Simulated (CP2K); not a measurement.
**SnHCl3O (SMILES [OH][Sn]([Cl])([Cl])[Cl]): PBE0/TZV2P-MOLOPT-PBE0-GTH (core potential)**

What is the energy change on altering one bond length of SnHCl3O at PBE0/TZV2P-MOLOPT-PBE0-GTH (core potential)? 

The results are computed with CP2K 2026.2.

5 further runs of the same task are left out: 3 that didn't finish, 2 set aside as unsound or not needed. Runs told in other sessions of the task aren't counted.

**1. The structure to begin with**

SnHCl3O has 6 atoms, charge 0, and is taken as a singlet. SMILES: `[OH][Sn]([Cl])([Cl])[Cl]`. Geometry: relaxed at PBE0-D4/def2-TZVP.

Bond lengths: O1–Sn2 1.932 Å, Sn2–Cl3 2.281 Å, Sn2–Cl4 2.296 Å, Sn2–Cl5 2.296 Å, O1–H6 0.962 Å. Angles: O1–Sn2–Cl3 106.3°, O1–Sn2–Cl4 110.7°, O1–Sn2–Cl5 110.6°, Cl3–Sn2–Cl4 110.5°, Cl3–Sn2–Cl5 110.6°, Cl4–Sn2–Cl5 108.2°, Sn2–O1–H6 113.2°.

**2. A single-point energy at PBE0/TZV2P-MOLOPT-PBE0-GTH (core potential)**

Input file mol.inp:

```
&GLOBAL
   PROJECT mol
   RUN_TYPE ENERGY
   PRINT_LEVEL MEDIUM
&END GLOBAL
&FORCE_EVAL
   METHOD QUICKSTEP
   &DFT
      BASIS_SET_FILE_NAME BASIS_MOLOPT_UZH
      BASIS_SET_FILE_NAME BASIS_ADMM_UZH
      POTENTIAL_FILE_NAME POTENTIAL_UZH
      &QS
         METHOD GPW
         EPS_DEFAULT 1.0E-10
      &END QS
      &MGRID
         CUTOFF 400
         REL_CUTOFF 50
         NGRIDS 4
      &END MGRID
      &POISSON
         PERIODIC NONE
         POISSON_SOLVER MULTIPOLE
      &END POISSON
      &SCF
         SCF_GUESS ATOMIC
         EPS_SCF 1.0E-06
         MAX_SCF 150
         ADDED_MOS 5
         &DIAGONALIZATION
            ALGORITHM STANDARD
         &END DIAGONALIZATION
         &MIXING
            METHOD DIRECT_P_MIXING
            ALPHA 0.4
         &END MIXING
      &END SCF
      &XC
         &XC_FUNCTIONAL
            &PBE
               SCALE_X 0.75
               SCALE_C 1.0
            &END PBE
         &END XC_FUNCTIONAL
         &HF
            FRACTION 0.25
            &SCREENING
               EPS_SCHWARZ 1.0E-09
            &END SCREENING
            &MEMORY
               MAX_MEMORY 1050
            &END MEMORY
         &END HF
      &END XC
      &AUXILIARY_DENSITY_MATRIX_METHOD
         ADMM_TYPE ADMMS
         EXCH_CORRECTION_FUNC PBEX
      &END AUXILIARY_DENSITY_MATRIX_METHOD
      &PRINT
         &MOMENTS
            PERIODIC F
            REFERENCE COM
            MAX_MOMENT 1
         &END MOMENTS
         &MO ON
            ENERGIES T
            OCCUPATION_NUMBERS T
            NDIGITS 6
            &EACH
               QS_SCF 0
            &END EACH
            ADD_LAST NUMERIC
         &END MO
         &HIRSHFELD OFF
         &END HIRSHFELD
      &END PRINT
   &END DFT
   &SUBSYS
      &CELL
         ABC 10.3 10.1 9.9
         PERIODIC NONE
      &END CELL
      &COORD
         O     -0.674300     0.477500     1.363600
         Sn     0.251900    -0.201000    -0.189900
         Cl     1.931200    -1.529700     0.595300
         Cl    -1.175400    -1.411300    -1.519500
         Cl     1.105000     1.525900    -1.439200
         H     -1.396100     1.074500     1.143600
      &END COORD
      &TOPOLOGY
         &CENTER_COORDINATES
         &END CENTER_COORDINATES
      &END TOPOLOGY
      &KIND O
         BASIS_SET ORB TZV2P-MOLOPT-PBE0-GTH-q6
         BASIS_SET AUX_FIT admm-tzp-q6
         POTENTIAL GTH-PBE0-q6
      &END KIND
      &KIND Sn
         BASIS_SET ORB TZV2P-MOLOPT-PBE0-GTH-q4
         BASIS_SET AUX_FIT admm-tzp-q4
         POTENTIAL GTH-PBE0-q4
      &END KIND
      &KIND Cl
         BASIS_SET ORB TZV2P-MOLOPT-PBE0-GTH-q7
         BASIS_SET AUX_FIT admm-tzp-q7
         POTENTIAL GTH-PBE0-q7
      &END KIND
      &KIND H
         BASIS_SET ORB TZV2P-MOLOPT-PBE0-GTH-q1
         BASIS_SET AUX_FIT admm-tzp-q1
         POTENTIAL GTH-PBE0-q1
      &END KIND
   &END SUBSYS
&END FORCE_EVAL
```

Launch:

```
$ OMP_NUM_THREADS=1 cp2k.psmp -i mol.inp -o mol.out
```

What it wrote:

```text
CP2K| version string:                                       CP2K version 2026.2
[...]
 GLOBAL| Method name                                                        CP2K
[...]
 GLOBAL| Run type                                                         ENERGY
[...]
 DFT| Spin restricted Kohn-Sham (RKS) calculation                            RKS
 DFT| Multiplicity                                                             1
[...]
 DFT| Charge                                                                   0
[...]
 FUNCTIONAL| PBE:
 QS| Method:                                                                 GPW
[...]
 QS| Density cutoff [a.u.]:                                                200.0
[...]
 QS| Relative density cutoff [a.u.]:                                        25.0
[...]
                             - Atoms:                                          6
[...]
                             - Spherical basis functions:                    159
[...]
 Number of electrons:                                                         32
[...]
     1 P_Mix/Diag. 0.40E+00    4.2     1.08037040       -63.3767465486 -6.34E+01
[...]
    15 DIIS/Diag.  0.45E-06    2.7     0.00000067       -65.1812709679 -6.99E-12
  *** SCF run converged in    15 steps ***
[...]
  Overlap energy of the core charge distribution:               0.00000023119868
  Self energy of the core charge distribution:               -150.47111117515411
  Core Hamiltonian energy:                                     36.97196257059976
  Hartree energy:                                              61.97846101701263
  Exchange-correlation energy:                                -10.53775264458467
  Hartree-Fock Exchange energy:                                -3.12283096697323
  Total energy:                                               -65.18127096790094
[...]
                     Mulliken Population Analysis
 #  Atom  Element  Kind  Atomic population                           Net charge
       1     O        1          6.513330                             -0.513330
       2     Sn       2          2.555210                              1.444790
       3     Cl       3          7.353723                             -0.353723
       4     Cl       3          7.360968                             -0.360968
       5     Cl       3          7.360353                             -0.360353
       6     H        4          0.856415                              0.143585
 # Total charge                             32.000000                 -0.000000
[...]
  Dipole moment [Debye]
    X= -0.1047846E+01 Y=  0.8646865E+00 Z= -0.1315205E+00  Total=      1.3649035
 ENERGY| Total FORCE_EVAL ( QS ) energy [hartree]            -65.181270967900943
[...]
```

Wall time 43 s (1 thread of Arm Neoverse V1, shared host); peak memory 0.94 GiB.

**3. The distorted shape, same level**

Input file gas.inp:

```
&GLOBAL
  PROJECT gas
  RUN_TYPE ENERGY
  PRINT_LEVEL MEDIUM
&END

&FORCE_EVAL
  METHOD Quickstep
  &DFT
    BASIS_SET_FILE_NAME BASIS_MOLOPT_UZH
    BASIS_SET_FILE_NAME BASIS_ADMM_UZH
    POTENTIAL_FILE_NAME POTENTIAL_UZH
    CHARGE 0
    MULTIPLICITY 1
    &QS
      METHOD GPW
      EPS_DEFAULT 1.0E-10
    &END
    &MGRID
      CUTOFF 400
      REL_CUTOFF 50
      NGRIDS 4
    &END
    &POISSON
      PERIODIC NONE
      POISSON_SOLVER MULTIPOLE
    &END
    &SCF
      SCF_GUESS ATOMIC
      EPS_SCF 1.0E-06
      MAX_SCF 80
      ADDED_MOS 5
      &DIAGONALIZATION
        ALGORITHM STANDARD
      &END
      &MIXING
        METHOD DIRECT_P_MIXING
        ALPHA 0.4
      &END
    &END
    &XC
      &XC_FUNCTIONAL
        &PBE
          SCALE_X 0.75
          SCALE_C 1.0
        &END
      &END
      &HF
        FRACTION 0.25
        &SCREENING
          EPS_SCHWARZ 1.0E-09
          SCREEN_ON_INITIAL_P F
        &END
        &INTERACTION_POTENTIAL
          POTENTIAL_TYPE COULOMB
        &END
        &MEMORY
          MAX_MEMORY 1050
        &END
      &END
    &END
    &AUXILIARY_DENSITY_MATRIX_METHOD
      ADMM_TYPE ADMMS
      EXCH_CORRECTION_FUNC PBEX
    &END
    &PRINT
      &MOMENTS
        PERIODIC F
        REFERENCE COM
        MAX_MOMENT 1
      &END
      &MO ON
        ENERGIES T
        OCCUPATION_NUMBERS T
        NDIGITS 6
        &EACH
          QS_SCF 0
        &END
        ADD_LAST NUMERIC
      &END
      &HIRSHFELD OFF
      &END
    &END
  &END
  &SUBSYS
    &CELL
      ABC [angstrom] 10.5 10.3 10.3
      PERIODIC NONE
    &END
    &COORD
      O     -0.246110     0.840590     1.762480
      Sn     0.680090     0.162090     0.208980
      Cl     2.359390    -1.166610     0.994180
      Cl    -1.175400    -1.411300    -1.519500
      Cl     1.533190     1.888990    -1.040320
      H     -0.967910     1.437590     1.542480
    &END
    &TOPOLOGY
      &CENTER_COORDINATES
      &END
    &END
    &KIND O
      BASIS_SET ORB TZV2P-MOLOPT-PBE0-GTH-q6
      BASIS_SET AUX_FIT admm-tzp-q6
      POTENTIAL GTH-PBE0-q6
    &END
    &KIND Sn
      BASIS_SET ORB TZV2P-MOLOPT-PBE0-GTH-q4
      BASIS_SET AUX_FIT admm-tzp-q4
      POTENTIAL GTH-PBE0-q4
    &END
    &KIND Cl
      BASIS_SET ORB TZV2P-MOLOPT-PBE0-GTH-q7
      BASIS_SET AUX_FIT admm-tzp-q7
      POTENTIAL GTH-PBE0-q7
    &END
    &KIND H
      BASIS_SET ORB TZV2P-MOLOPT-PBE0-GTH-q1
      BASIS_SET AUX_FIT admm-tzp-q1
      POTENTIAL GTH-PBE0-q1
    &END
  &END
&END
```

Launch:

```
$ OMP_NUM_THREADS=1 cp2k.psmp -i gas.inp -o gas.out
```

What it wrote:

```text
CP2K| version string:                                       CP2K version 2026.2
[...]
 GLOBAL| Method name                                                        CP2K
[...]
 GLOBAL| Run type                                                         ENERGY
[...]
 DFT| Spin restricted Kohn-Sham (RKS) calculation                            RKS
 DFT| Multiplicity                                                             1
[...]
 DFT| Charge                                                                   0
[...]
 FUNCTIONAL| PBE:
 QS| Method:                                                                 GPW
[...]
 QS| Density cutoff [a.u.]:                                                200.0
[...]
 QS| Relative density cutoff [a.u.]:                                        25.0
[...]
                             - Atoms:                                          6
[...]
                             - Spherical basis functions:                    159
[...]
 Number of electrons:                                                         32
[...]
     1 P_Mix/Diag. 0.40E+00    4.3     1.03918871       -63.5343356639 -6.35E+01
[...]
    18 DIIS/Diag.  0.34E-06    2.8     0.00000050       -65.1261473121 -7.39E-13
  *** SCF run converged in    18 steps ***
[...]
  Overlap energy of the core charge distribution:               0.00000021267173
  Self energy of the core charge distribution:               -150.47111117515411
  Core Hamiltonian energy:                                     36.74712778304384
  Hartree energy:                                              62.15164434729292
  Exchange-correlation energy:                                -10.46154999459963
  Hartree-Fock Exchange energy:                                -3.09225848533956
  Total energy:                                               -65.12614731208481
[...]
                     Mulliken Population Analysis
 #  Atom  Element  Kind  Atomic population                           Net charge
       1     O        1          6.481622                             -0.481622
       2     Sn       2          2.645007                              1.354993
       3     Cl       3          7.313396                             -0.313396
       4     Cl       3          7.392916                             -0.392916
       5     Cl       3          7.319123                             -0.319123
       6     H        4          0.847936                              0.152064
 # Total charge                             32.000000                 -0.000000
[...]
  Dipole moment [Debye]
    X=  0.8842890E+00 Y=  0.2498965E+01 Z=  0.1568550E+01  Total=      3.0801211
 ENERGY| Total FORCE_EVAL ( QS ) energy [hartree]            -65.126147312084811
[...]
```

It took 55 s on 1 thread of Arm Neoverse V1, shared host; peak memory 0.99 GiB.

**4. Outcome**

Level: PBE0/TZV2P-MOLOPT-PBE0-GTH (core potential).

| quantity | value |
| --- | --- |
| first shape: total energy | -65.18127 Eh |
| first shape: dipole moment | 1.36 D |
| first shape: HOMO energy | -9.55 eV |
| first shape: LUMO energy | -2.79 eV |
| first shape: HOMO–LUMO gap | 6.76 eV |
| distorted shape: total energy | -65.12615 Eh |
| distorted shape: dipole moment | 3.08 D |
| distorted shape: HOMO energy | -8.49 eV |
| distorted shape: LUMO energy | -4.70 eV |
| distorted shape: HOMO–LUMO gap | 3.79 eV |
| energy change with the Sn2–Cl4 bond stretched from 2.296 to 2.984 Å | 1.500 eV |

With the Sn2–Cl4 bond stretched from 2.296 to 2.984 Å the energy rises by 1.50 eV (35 kcal/mol).
